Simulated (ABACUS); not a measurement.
RaF2 in ABACUS: convergence with k mesh

Input of the first run (k mesh 1 × 1 × 1); the others differ in this setting and in those tied to it:

Contents of INPUT:

```
INPUT_PARAMETERS
suffix              RaF2
calculation         scf
basis_type          lcao
pseudo_dir          ./
orbital_dir         ./
symmetry            1
dft_functional      GGA_X_RPBE+GGA_C_PBE
ecutwfc             100
pseudo_rcut         7
nspin               1
nbands              21
ks_solver           genelpa
smearing_method     gauss
smearing_sigma      0.00734986
scf_thr             1e-07
scf_nmax            100
mixing_type         broyden
mixing_beta         0.7
cal_force           1
cal_stress          1
out_mul             1
```

File STRU:

```
ATOMIC_SPECIES
Ra 226.0254 Ra.upf
F 18.9984 F.upf

NUMERICAL_ORBITAL
Ra_confined-atom_9au_3s2p2d.orb
F_confined-atom_6au_2s2p1d.orb

LATTICE_CONSTANT
1.8897261246

LATTICE_VECTORS
0.0000000000 3.1840000000 3.1840000000
3.1840000000 0.0000000000 3.1840000000
3.1840000000 3.1840000000 0.0000000000

ATOMIC_POSITIONS
Direct

Ra
0.0
1
0.0008130000 0.0005720000 0.0129710000 1 1 1

F
0.0
2
0.7483460000 0.7519650000 0.7531920000 1 1 1
0.2492050000 0.2423260000 0.2473010000 1 1 1
```

The input KPT:

```
K_POINTS
0
Gamma
1 1 1 0 0 0
```

Potentials or basis: PseudoDojo NC SR 0.4.1 PBE standard, unnamed-code NC actinides, DZP LCAO (the cutoffs set its grid).

Run with:

```sh
$ OMP_NUM_THREADS=1 mpirun -np 4 abacus > log
```

The cell isn't the ideal one: atoms moved at random.

Hardware: 4 MPI ranks on Intel(R) Xeon(R) Platinum 8488C (Sapphire Rapids), with other jobs on the host.

Question: The values tried are 1 × 1 × 1, 2 × 2 × 2, 3 × 3 × 3, 4 × 4 × 4, 5 × 5 × 5, 6 × 6 × 6, 8 × 8 × 8, loosest first. From which on does the largest force stay within 0.005 eV/Å of the tightest run that finished?

Answer: From 3 × 3 × 3 on.

```tsv
k mesh	energy less the tightest run, at zero smearing (meV/atom)	pressure (GPa)	largest force (eV/Å)	gap on the mesh (eV)	SCF cycles	CPU time (s)
1 × 1 × 1	-287.63	-0.70	0.399	6.353	11	46
2 × 2 × 2	17.68	6.90	0.368	6.246	11	36
3 × 3 × 3	0.32	6.49	0.375	6.228	11	40
4 × 4 × 4	0.05	6.48	0.376	6.197	11	38
5 × 5 × 5	0.00	6.48	0.376	6.206	11	36
6 × 6 × 6	0.00	6.48	0.376	6.209	11	43
8 × 8 × 8	0.00	6.48	0.376	6.197	11	62
```

Against the tightest run, the energy stays within 1 meV/atom from 3 × 3 × 3 on; the pressure stays within 0.1 GPa from 3 × 3 × 3 on. Not settled before the last step: the gap on the mesh (to 0.01 eV). Meshes of other sizes hit other points, so gaps and Fermi surfaces needn't settle smoothly. The tightest run that finished is the yardstick and may itself not be fully converged.

Caveat, for the tightest run too: the atomic orbitals were generated for these runs and aren't a published set; the potentials were made for another functional, which shifts forces and pressure; spin-orbit coupling is left out, which moves the levels of the heavy elements; the basis of atomic orbitals isn't converged, which shifts pressures, moduli and gaps.
